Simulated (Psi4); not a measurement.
# wB97X-D/cc-pVQZ (density fitting, sweep point 6) run of BeH2O2 (Be(OH)2)

Aim: the vertical ionisation energy of BeH2O2 (Be(OH)2) at wB97X-D/cc-pVQZ (density fitting, sweep point 6), from 2 runs. 

Program for the calculation: Psi4 1.11.

### Step 1. The system as given

The species is BeH2O2 (5 atoms), meant as a singlet with charge 0. As SMILES, `[OH][Be][OH]`. Geometry: a GFN2-xTB relaxation, a rough one for these elements and not checked as a minimum.

Bond lengths: Be1–O2 1.385 Å, Be1–O4 1.384 Å, O2–H3 0.939 Å, O4–H5 0.939 Å. Angles: O2–Be1–O4 179.6°, Be1–O2–H3 178.5°, Be1–O4–H5 178.3°.

### Step 2. A single-point energy at wB97X-D/cc-pVQZ (density fitting, sweep point 6)

Input file job.dat:

```
memory 1600 mb

molecule {
  0 1
  Be     0.002550    -0.004700     0.001640
  O     -0.177660     0.408560     1.311130
  H     -0.310140     0.709990     2.190770
  O      0.185700    -0.425820    -1.304360
  H      0.299550    -0.688030    -2.199180
  symmetry c1
}

set globals {
  basis cc-pVQZ
  puream true
  scf_type df
  dft_radial_points 99
  dft_spherical_points 590
}

result = energy('wb97x-d')
```

Launch:

```
$ psi4 job.dat job.out -n 1
```

job.out:

```text
[...]
  Running in c1 symmetry.
[...]
  Nuclear repulsion =   49.921347714579518
[...]
  Multiplicity = 1
[...]
  Nalpha       = 11
  Nbeta        = 11
[...]
    Number of basis functions: 225
[...]
   @DF-RKS iter   1:  -166.13684573919082   -7.28465e-01   4.95975e-03 ADIIS/DIIS
[...]
   @DF-RKS iter   7:  -166.54901546672556   -4.50142e-08   4.37308e-07 DIIS
[...]
    Orbital Energies [Eh]
    ---------------------
    Doubly Occupied:
       1A    -19.216222     2A    -19.216064     3A     -4.095765
       4A     -1.067917     5A     -1.062976     6A     -0.620042
       7A     -0.608652     8A     -0.423488     9A     -0.423481
      10A     -0.391091    11A     -0.391059
[...]
  @DF-RKS Final Energy:  -166.54901546672556
   => Energetics <=
    Nuclear Repulsion Energy =             49.9213477145795181
    One-Electron Energy =                -327.9696470509135224
    Two-Electron Energy =                 126.0894770390070647
    DFT Exchange-Correlation Energy =     -14.5897526826514810
    Empirical Dispersion Energy =          -0.0004404867471301
    VV10 Nonlocal Energy =                  0.0000000000000000
    Total Energy =                       -166.5490154667255638
[...]
 Multipole Moments:
 ------------------------------------------------------------------------------------
     Multipole            Electronic (a.u.)      Nuclear  (a.u.)        Total (a.u.)
 ------------------------------------------------------------------------------------
 L = 1.  Multiply by 2.5417464519 to convert [e a0] to [Debye]
 Dipole X            :          0.0009400           -0.0153682           -0.0144282
 Dipole Y            :          0.0003010            0.0313919            0.0316929
 Dipole Z            :         -0.0013884           -0.0118925           -0.0132809
 Magnitude           :                                                    0.0372692
[...]
```

Run time: 20 s. Hardware: 1 thread of AMD EPYC 7R43 (Zen 3), shared host; peak memory 1.3 GiB.

### Step 3. The doublet cation, same level

Input file beh2o2.inp:

```
memory 1.6 GB

molecule molecule1 {
  1 2
  Be     0.002550    -0.004700     0.001640
  O     -0.177660     0.408560     1.311130
  H     -0.310140     0.709990     2.190770
  O      0.185700    -0.425820    -1.304360
  H      0.299550    -0.688030    -2.199180
  symmetry c1
}

set globals {
  reference            uks
  puream               true
  scf_type             df
  dft_radial_points    99
  dft_spherical_points 590
  maxiter              150
}

e_tot, wfn = energy('wb97x-d/cc-pVQZ', return_wfn=True)
print_variables()
```

Launch:

```
$ psi4 beh2o2.inp beh2o2.out -n 1
```

beh2o2.out:

```text
[...]
  Running in c1 symmetry.
[...]
  Nuclear repulsion =   49.921347714579518
[...]
  Multiplicity = 2
[...]
  Nalpha       = 11
  Nbeta        = 10
[...]
    Number of basis functions: 225
[...]
   @DF-UKS iter   1:  -165.96500033729640   -5.56620e-01   3.17199e-03 DIIS/ADIIS
[...]
   @DF-UKS iter   8:  -166.12878559465750   -3.74253e-07   3.09464e-07 DIIS
[...]
   @S^2 Observed:                7.659532119E-01
[...]
    Orbital Energies [Eh]
    ---------------------
    Alpha Occupied:
       1A    -19.568072     2A    -19.567643     3A     -4.402325
       4A     -1.406594     5A     -1.401020     6A     -0.940746
       7A     -0.926575     8A     -0.775037     9A     -0.752335
      10A     -0.739701    11A     -0.713981
    Alpha Virtual:
      12A     -0.143794    13A     -0.088093    14A     -0.081652
      15A     -0.080053    16A     -0.032042    17A      0.003056
      18A      0.005613    19A      0.023574    20A      0.024913
      21A      0.188940    22A      0.218502    23A      0.225046
      24A      0.225520    25A      0.246864    26A      0.257370
[...]
  @DF-UKS Final Energy:  -166.12878559465750
   => Energetics <=
    Nuclear Repulsion Energy =             49.9213477145795181
    One-Electron Energy =                -320.9198970754938500
    Two-Electron Energy =                 119.2650433194616113
    DFT Exchange-Correlation Energy =     -14.3948390664576458
    Empirical Dispersion Energy =          -0.0004404867471301
    VV10 Nonlocal Energy =                  0.0000000000000000
    Total Energy =                       -166.1287855946575291
[...]
 Multipole Moments:
 ------------------------------------------------------------------------------------
     Multipole            Electronic (a.u.)      Nuclear  (a.u.)        Total (a.u.)
 ------------------------------------------------------------------------------------
 L = 1.  Multiply by 2.5417464519 to convert [e a0] to [Debye]
 Dipole X            :         -0.0012571           -0.0153682           -0.0166253
 Dipole Y            :          0.0051335            0.0313919            0.0365255
 Dipole Z            :          0.0005390           -0.0118925           -0.0113535
 Magnitude           :                                                    0.0417063
[...]
```

It took 35 s on 1 thread of AMD EPYC 7R43 (Zen 3), shared host; peak memory 1.3 GiB.

### Step 4. What came out

At wB97X-D/cc-pVQZ (density fitting, sweep point 6):

| quantity | value |
| --- | --- |
| singlet BeH2O2: total energy | -166.54902 Eh |
| singlet BeH2O2: dipole moment | 0.09 D |
| singlet BeH2O2: HOMO energy | -10.64 eV |
| singlet BeH2O2: LUMO energy | 1.51 eV |
| singlet BeH2O2: HOMO–LUMO gap | 12.15 eV |
| singlet BeH2O2: dispersion energy | -1.16 kJ/mol |
| doublet cation: total energy | -166.12879 Eh |
| doublet cation: HOMO energy (highest over α and β) | -17.81 eV |
| doublet cation: LUMO energy (lowest over α and β) | -12.26 eV |
| doublet cation: dispersion energy | -1.16 kJ/mol |
| doublet cation: ⟨S²⟩ | 0.766 |
| vertical ionisation energy (to the doublet cation) | 11.435 eV |

In words: Removing an electron at fixed nuclei costs 11.44 eV (264 kcal/mol). −ε(HOMO) before ionisation, 10.64 eV, is 0.79 eV below this ionisation energy.
